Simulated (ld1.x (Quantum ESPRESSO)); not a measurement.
# Pseudopotential generation for Ca: ultrasoft, PBE, part 2 of 2

Aim: build the potential from the settings below, then test how well it stands in for the atom: other configurations, scattering, ghost states and the plane-wave cutoff that it needs.

ld1.x (Quantum ESPRESSO) 7.5; PBE, scalar-relativistic. The steps go on from the part before.

### 3 Configuration tests

Contents of Ca.test.in:

```
 &input
   title='Ca', zed=20., rel=1, dft='PBE', iswitch=2,
   config='[Ar] 3d0 4s1.5 4p0.5'
 /
 &test
   file_pseudo='Ca.UPF', nconf=8,
   configts(1)='3s2 3p6 3d0 4s1.5 4p0.5',
   configts(2)='3s2 3p6 3d0 4s2 4p0',
   configts(3)='3s2 3p6 3d0 4s1 4p0',
   configts(4)='3s2 3p6 3d0 4s0 4p0',
   configts(5)='3s2 3p5 3d0 4s2 4p0',
   configts(6)='3s2 3p6 3d0 4s0 4p1',
   configts(7)='3s2 3p6 3d1 4s0 4p0',
   configts(8)='3s2 3p6 3d0 4s1.5 4p0'
 /
```

Started as:

```bash
$ ld1.x < Ca.test.in > Ca.test.out
```

Ca.test.out, the pseudopotential blocks, each with the warnings that came before it:

```text
     ---------------------- Testing the pseudopotential ----------------------

     Ca
     scalar relativistic calculation

     atomic number is 20.00   valence charge is 10.00
     dft =PBE   lsd =0 sic =0 latt =0  beta=0.20 tr2=1.0E-14
     mesh =1169 r(mesh) =  99.90979 xmin = -7.00 dx = 0.01250

     n l     nl             e AE (Ry)        e PS (Ry)    De AE-PS (Ry)
     1 0     3S   1( 2.00)       -3.51240       -3.51235       -0.00005
     2 1     3P   1( 6.00)       -2.10911       -2.10907       -0.00004
     3 2     3D   1( 0.00)       -0.18381       -0.18379       -0.00002
     2 0     4S   1( 1.50)       -0.30198       -0.30197       -0.00001
     3 1     4P   1( 0.50)       -0.12393       -0.12392       -0.00000

     eps = 3.7E-15  iter =  5

     Etot =   -1360.564375 Ry,    -680.282187 Ha,  -18511.421360 eV
     Etotps =   -80.286700 Ry,     -40.143350 Ha,   -1092.356201 eV

     Ekin =      15.294300 Ry,       7.647150 Ha,     208.089556 eV
     Encl =    -146.336690 Ry,     -73.168345 Ha,   -1991.012090 eV
     Ehrt =      56.936223 Ry,      28.468112 Ha,     774.656782 eV
     Ecxc =     -16.926875 Ry,      -8.463437 Ha,    -230.301865 eV
     (Ecc =      -5.671688 Ry,      -2.835844 Ha,     -77.167250 eV)
     Epseu=      10.746341 Ry,       5.373170 Ha,     146.211416 eV

     ---------------------- End of pseudopotential test ----------------------

     ---------------------- Testing the pseudopotential ----------------------

     Ca
     scalar relativistic calculation

     atomic number is 20.00   valence charge is 10.00
     dft =PBE   lsd =0 sic =0 latt =0  beta=0.20 tr2=1.0E-14
     mesh =1169 r(mesh) =  99.90979 xmin = -7.00 dx = 0.01250

     n l     nl             e AE (Ry)        e PS (Ry)    De AE-PS (Ry)
     1 0     3S   1( 2.00)       -3.46117       -3.45544       -0.00573  !
     2 1     3P   1( 6.00)       -2.05856       -2.05391       -0.00464
     3 2     3D   1( 0.00)       -0.14307       -0.14146       -0.00162
     2 0     4S   1( 2.00)       -0.27681       -0.27665       -0.00016
     3 1     4P   1( 0.00)       -0.10309       -0.10834        0.00526  !

     eps = 1.7E-15  iter = 13

     Etot =   -1360.652303 Ry,    -680.326152 Ha,  -18512.617684 eV
     Etotps =   -80.374427 Ry,     -40.187214 Ha,   -1093.549795 eV
     dEtot_ae =      -0.087928 Ry
     dEtot_ps =      -0.087728 Ry,   Delta E=      -0.000201 Ry

     Ekin =      15.437876 Ry,       7.718938 Ha,     210.043009 eV
     Encl =    -146.930759 Ry,     -73.465379 Ha,   -1999.094812 eV
     Ehrt =      57.437831 Ry,      28.718915 Ha,     781.481497 eV
     Ecxc =     -16.984607 Ry,      -8.492304 Ha,    -231.087352 eV
     (Ecc =      -5.671688 Ry,      -2.835844 Ha,     -77.167250 eV)
     Epseu=      10.665231 Ry,       5.332616 Ha,     145.107863 eV

     ---------------------- End of pseudopotential test ----------------------

     ---------------------- Testing the pseudopotential ----------------------

     Ca
     scalar relativistic calculation

     atomic number is 20.00   valence charge is 10.00
     dft =PBE   lsd =0 sic =0 latt =0  beta=0.20 tr2=1.0E-14
     mesh =1169 r(mesh) =  99.90979 xmin = -7.00 dx = 0.01250

     n l     nl             e AE (Ry)        e PS (Ry)    De AE-PS (Ry)
     1 0     3S   1( 2.00)       -3.96840       -3.96605       -0.00235
     2 1     3P   1( 6.00)       -2.56374       -2.56198       -0.00177
     3 2     3D   1( 0.00)       -0.61281       -0.61221       -0.00059
     2 0     4S   1( 1.00)       -0.65894       -0.65886       -0.00008
     3 1     4P   1( 0.00)       -0.43600       -0.45244        0.01644  !

     eps = 8.9E-16  iter =  9

     Etot =   -1360.188587 Ry,    -680.094293 Ha,  -18506.308498 eV
     Etotps =   -79.910855 Ry,     -39.955427 Ha,   -1087.242566 eV
     dEtot_ae =       0.375788 Ry
     dEtot_ps =       0.375845 Ry,   Delta E=      -0.000057 Ry

     Ekin =      14.320648 Ry,       7.160324 Ha,     194.842341 eV
     Encl =    -141.780675 Ry,     -70.890338 Ha,   -1929.024360 eV
     Ehrt =      52.706774 Ry,      26.353387 Ha,     717.112194 eV
     Ecxc =     -16.670757 Ry,      -8.335378 Ha,    -226.817202 eV
     (Ecc =      -5.671688 Ry,      -2.835844 Ha,     -77.167250 eV)
     Epseu=      11.513155 Ry,       5.756578 Ha,     156.644460 eV

     ---------------------- End of pseudopotential test ----------------------

     ---------------------- Testing the pseudopotential ----------------------

     Ca
     scalar relativistic calculation

     atomic number is 20.00   valence charge is 10.00
     dft =PBE   lsd =0 sic =0 latt =0  beta=0.20 tr2=1.0E-14
     mesh =1169 r(mesh) =  99.90979 xmin = -7.00 dx = 0.01250

     n l     nl             e AE (Ry)        e PS (Ry)    De AE-PS (Ry)
     1 0     3S   1( 2.00)       -4.57425       -4.57961        0.00536  !
     2 1     3P   1( 6.00)       -3.16483       -3.16973        0.00490
     3 2     3D   1( 0.00)       -1.17112       -1.17483        0.00371
     2 0     4S   1( 0.00)       -1.06864       -1.06967        0.00102
     3 1     4P   1( 0.00)       -0.78384       -0.91363        0.12979  !

     eps = 9.2E-17  iter =  9

     Etot =   -1359.319767 Ry,    -679.659883 Ha,  -18494.487606 eV
     Etotps =   -79.041692 Ry,     -39.520846 Ha,   -1075.417009 eV
     dEtot_ae =       1.244608 Ry
     dEtot_ps =       1.245008 Ry,   Delta E=      -0.000400 Ry

     Ekin =      11.808945 Ry,       5.904473 Ha,     160.668885 eV
     Encl =    -135.549724 Ry,     -67.774862 Ha,   -1844.247950 eV
     Ehrt =      47.537380 Ry,      23.768690 Ha,     646.779000 eV
     Ecxc =     -16.338591 Ry,      -8.169296 Ha,    -222.297855 eV
     (Ecc =      -5.671688 Ry,      -2.835844 Ha,     -77.167250 eV)
     Epseu=      13.500298 Ry,       6.750149 Ha,     183.680911 eV

     ---------------------- End of pseudopotential test ----------------------

     Warning: n=1, l=0 expected 0 nodes, found 1
     Warning: n=2, l=1 expected 0 nodes, found 1
     Warning: n=3, l=1 expected 1 nodes, found 2
     ---------------------- Testing the pseudopotential ----------------------

     Ca
     scalar relativistic calculation

     atomic number is 20.00   valence charge is 10.00
     dft =PBE   lsd =0 sic =0 latt =0  beta=0.20 tr2=1.0E-14
     mesh =1169 r(mesh) =  99.90979 xmin = -7.00 dx = 0.01250

     n l     nl             e AE (Ry)        e PS (Ry)    De AE-PS (Ry)
     1 0     3S   1( 2.00)       -4.50012       -4.56765        0.06753  !
     2 1     3P   1( 5.00)       -3.06377       -3.11328        0.04950  !
     3 2     3D   1( 0.00)       -0.99961       -1.03834        0.03873  !
     2 0     4S   1( 2.00)       -0.79959       -0.80265        0.00306
     3 1     4P   1( 0.00)       -0.53490       -0.69537        0.16047  !

     eps = 3.3E-15  iter = 20

     Etot =   -1358.104252 Ry,    -679.052126 Ha,  -18477.949684 eV
     Etotps =   -77.802005 Ry,     -38.901002 Ha,   -1058.550204 eV
     dEtot_ae =       2.460123 Ry
     dEtot_ps =       2.484695 Ry,   Delta E=      -0.024572 Ry

     Ekin =      19.157786 Ry,       9.578893 Ha,     260.654957 eV
     Encl =    -134.480977 Ry,     -67.240489 Ha,   -1829.706906 eV
     Ehrt =      48.029288 Ry,      24.014644 Ha,     653.471754 eV
     Ecxc =     -15.854259 Ry,      -7.927130 Ha,    -215.708187 eV
     (Ecc =      -5.671688 Ry,      -2.835844 Ha,     -77.167250 eV)
     Epseu=       5.346157 Ry,       2.673079 Ha,      72.738178 eV

     ---------------------- End of pseudopotential test ----------------------

     ---------------------- Testing the pseudopotential ----------------------

     Ca
     scalar relativistic calculation

     atomic number is 20.00   valence charge is 10.00
     dft =PBE   lsd =0 sic =0 latt =0  beta=0.20 tr2=1.0E-14
     mesh =1169 r(mesh) =  99.90979 xmin = -7.00 dx = 0.01250

     n l     nl             e AE (Ry)        e PS (Ry)    De AE-PS (Ry)
     1 0     3S   1( 2.00)       -4.06049       -3.94844       -0.11205  !
     2 1     3P   1( 6.00)       -2.65401       -2.54895       -0.10506  !
     3 2     3D   1( 0.00)       -0.68845       -0.61363       -0.07483  !
     2 0     4S   1( 0.00)       -0.70508       -0.67584       -0.02924  !
     3 1     4P   1( 1.00)       -0.48015       -0.46643       -0.01373  !

     eps = 2.2E-15  iter = 19

     Etot =   -1359.964547 Ry,    -679.982274 Ha,  -18503.260289 eV
     Etotps =   -79.702059 Ry,     -39.851030 Ha,   -1084.401759 eV
     dEtot_ae =       0.599828 Ry
     dEtot_ps =       0.584641 Ry,   Delta E=       0.015187 Ry

     Ekin =      13.401117 Ry,       6.700558 Ha,     182.331483 eV
     Encl =    -142.191272 Ry,     -71.095636 Ha,   -1934.610816 eV
     Ehrt =      52.838758 Ry,      26.419379 Ha,     718.907922 eV
     Ecxc =     -16.735615 Ry,      -8.367807 Ha,    -227.699636 eV
     (Ecc =      -5.671688 Ry,      -2.835844 Ha,     -77.167250 eV)
     Epseu=      12.984953 Ry,       6.492477 Ha,     176.669287 eV

     ---------------------- End of pseudopotential test ----------------------

     ---------------------- Testing the pseudopotential ----------------------

     Ca
     scalar relativistic calculation

     atomic number is 20.00   valence charge is 10.00
     dft =PBE   lsd =0 sic =0 latt =0  beta=0.20 tr2=1.0E-14
     mesh =1169 r(mesh) =  99.90979 xmin = -7.00 dx = 0.01250

     n l     nl             e AE (Ry)        e PS (Ry)    De AE-PS (Ry)
     1 0     3S   1( 2.00)       -3.68047       -3.66308       -0.01739  !
     2 1     3P   1( 6.00)       -2.29163       -2.27549       -0.01614  !
     3 2     3D   1( 1.00)       -0.41801       -0.41427       -0.00374
     2 0     4S   1( 0.00)       -0.56393       -0.56447        0.00054
     3 1     4P   1( 0.00)       -0.36433       -0.34327       -0.02106  !

     eps = 2.8E-16  iter = 14

     Etot =   -1360.087209 Ry,    -680.043605 Ha,  -18504.929187 eV
     Etotps =   -79.805802 Ry,     -39.902901 Ha,   -1085.813249 eV
     dEtot_ae =       0.477166 Ry
     dEtot_ps =       0.480898 Ry,   Delta E=      -0.003732 Ry

     Ekin =      11.984398 Ry,       5.992199 Ha,     163.056047 eV
     Encl =    -145.271824 Ry,     -72.635912 Ha,   -1976.523861 eV
     Ehrt =      55.293796 Ry,      27.646898 Ha,     752.310413 eV
     Ecxc =     -17.062642 Ry,      -8.531321 Ha,    -232.149069 eV
     (Ecc =      -5.671688 Ry,      -2.835844 Ha,     -77.167250 eV)
     Epseu=      15.250470 Ry,       7.625235 Ha,     207.493220 eV

     ---------------------- End of pseudopotential test ----------------------

     ---------------------- Testing the pseudopotential ----------------------

     Ca
     scalar relativistic calculation

     atomic number is 20.00   valence charge is 10.00
     dft =PBE   lsd =0 sic =0 latt =0  beta=0.20 tr2=1.0E-14
     mesh =1169 r(mesh) =  99.90979 xmin = -7.00 dx = 0.01250

     n l     nl             e AE (Ry)        e PS (Ry)    De AE-PS (Ry)
     1 0     3S   1( 2.00)       -3.70124       -3.69678       -0.00446
     2 1     3P   1( 6.00)       -2.29785       -2.29428       -0.00357
     3 2     3D   1( 0.00)       -0.36541       -0.36403       -0.00138
     2 0     4S   1( 1.50)       -0.46168       -0.46150       -0.00018
     3 1     4P   1( 0.00)       -0.26285       -0.26516        0.00231

     eps = 5.8E-15  iter =  9

     Etot =   -1360.468290 Ry,    -680.234145 Ha,  -18510.114061 eV
     Etotps =   -80.190497 Ry,     -40.095248 Ha,   -1091.047290 eV
     dEtot_ae =       0.096085 Ry
     dEtot_ps =       0.096203 Ry,   Delta E=      -0.000118 Ry

     Ekin =      15.017283 Ry,       7.508642 Ha,     204.320547 eV
     Encl =    -144.500514 Ry,     -72.250257 Ha,   -1966.029646 eV
     Ehrt =      55.144987 Ry,      27.572494 Ha,     750.285777 eV
     Ecxc =     -16.832585 Ry,      -8.416292 Ha,    -229.018979 eV
     (Ecc =      -5.671688 Ry,      -2.835844 Ha,     -77.167250 eV)
     Epseu=      10.980331 Ry,       5.490165 Ha,     149.395011 eV

     ---------------------- End of pseudopotential test ----------------------
```

The tests as a table, with energies relative to 3s2 3p6 3d0 4s1.5 4p0.5. A star marks tests that logged a warning.

| valence configuration | charge | ΔE all-electron (eV) | error AE − PS (meV) |
| --- | --- | --- | --- |
| 3s2 3p6 3d0 4s2 4p0 | 0 | -1.196 | -2.7 |
| 3s2 3p6 3d0 4s1 4p0 | +1 | 5.113 | -0.8 |
| 3s2 3p6 3d0 4s0 4p0 | +2 | 16.934 | -5.4 |
| 3s2 3p5 3d0 4s2 4p0 * | +1 | 33.472 | -334 |
| 3s2 3p6 3d0 4s0 4p1 | +1 | 8.161 | +207 |
| 3s2 3p6 3d1 4s0 4p0 | +1 | 6.492 | -51 |
| 3s2 3p6 3d0 4s1.5 4p0 | +0.5 | 1.307 | -1.6 |

### 4 Does it scatter like the atom?

Taken from the files of the generation run. The phase is arctan(r·u′/u) with u = r·R, unwrapped, with energies in Ry. A pole is an energy at which the radial function vanishes at the test radius. The pseudo phase is shifted by a multiple of π to meet the all-electron one at the reference energy. Levels narrower than the energy grid can be missing from the poles. Left out: s, p, where the overlap operator is not positive , so their phases aren't trusted. The last column is the largest difference on the grid between −1 and +1 Ry.

| channel | radius (bohr) | reference (Ry) | poles AE | poles PS | window around the reference with phases within 0.05 rad (Ry) | largest difference near zero (rad) |
| --- | --- | --- | --- | --- | --- | --- |
| d | 3.11 | -0.18 | 0.07, 3.37 | 0.07, 3.55 | below 4.5 | 0.001 |

Phases (rad) along the scan:

```csv
E (Ry),d AE,d PS
-6.00,1.440,1.440
-5.48,1.433,1.434
-4.96,1.426,1.427
-4.44,1.418,1.418
-3.92,1.408,1.408
-3.40,1.396,1.396
-2.88,1.381,1.381
-2.36,1.360,1.360
-1.84,1.331,1.331
-1.32,1.282,1.282
-0.80,1.172,1.173
-0.28,0.130,0.131
0.24,-1.702,-1.702
0.76,-1.969,-1.968
1.28,-2.645,-2.624
1.80,-4.122,-4.087
2.32,-4.505,-4.485
2.84,-4.636,-4.619
3.36,-4.712,-4.691
3.88,-4.772,-4.745
4.40,-4.837,-4.795
4.92,-4.938,-4.855
```

### 5 Cutoff and ghost test in a Bessel basis

This step uses the generator's waves and projectors in a separate script. Basis: spherical Bessel functions vanishing at 20 bohr, q² up to the cutoff; potential fixed at the reference.

No cutoffs are read. The overlap operator is not positive in s, p (lowest eigenvalue -6000.734), so the test is not defined there. The ghost test is not conclusive.

### 6 What came out

The summary covers parts 1 to 2.

```
                                                quantity                                                           value
                                                 cutoffs                                                  not determined
                                            bound ghosts                                                  not determined
                            largest test error (AE − PS)  -334 meV, for 3s2 3p5 3d0 4s2 4p0 (this test logged a warning)
largest phase difference near zero energy, channels read                                                       0.001 rad
         lowest eigenvalue of the overlap (Bessel basis)                                                   -6000.734 (p)
               density cutoff estimated by the generator                                                           90 Ry
```

The overlap operator is not positive definite in s, p, so a plane-wave run would break down once the basis is large enough. The worst unpolarised test, 3s2 3p5 3d0 4s2 4p0, is off by 334 meV on 33.5 eV; by total energies transferability rates as poor. No cutoffs are read. Ghosts could not be judged. Near zero energy the phases of the channels with partial waves that could be evaluated agree within 0.001 rad.

Timing: the calculation behind this took 1.7 s (wall time) on one thread of Arm Neoverse V1. The machine was shared with other jobs, which can slow a run.
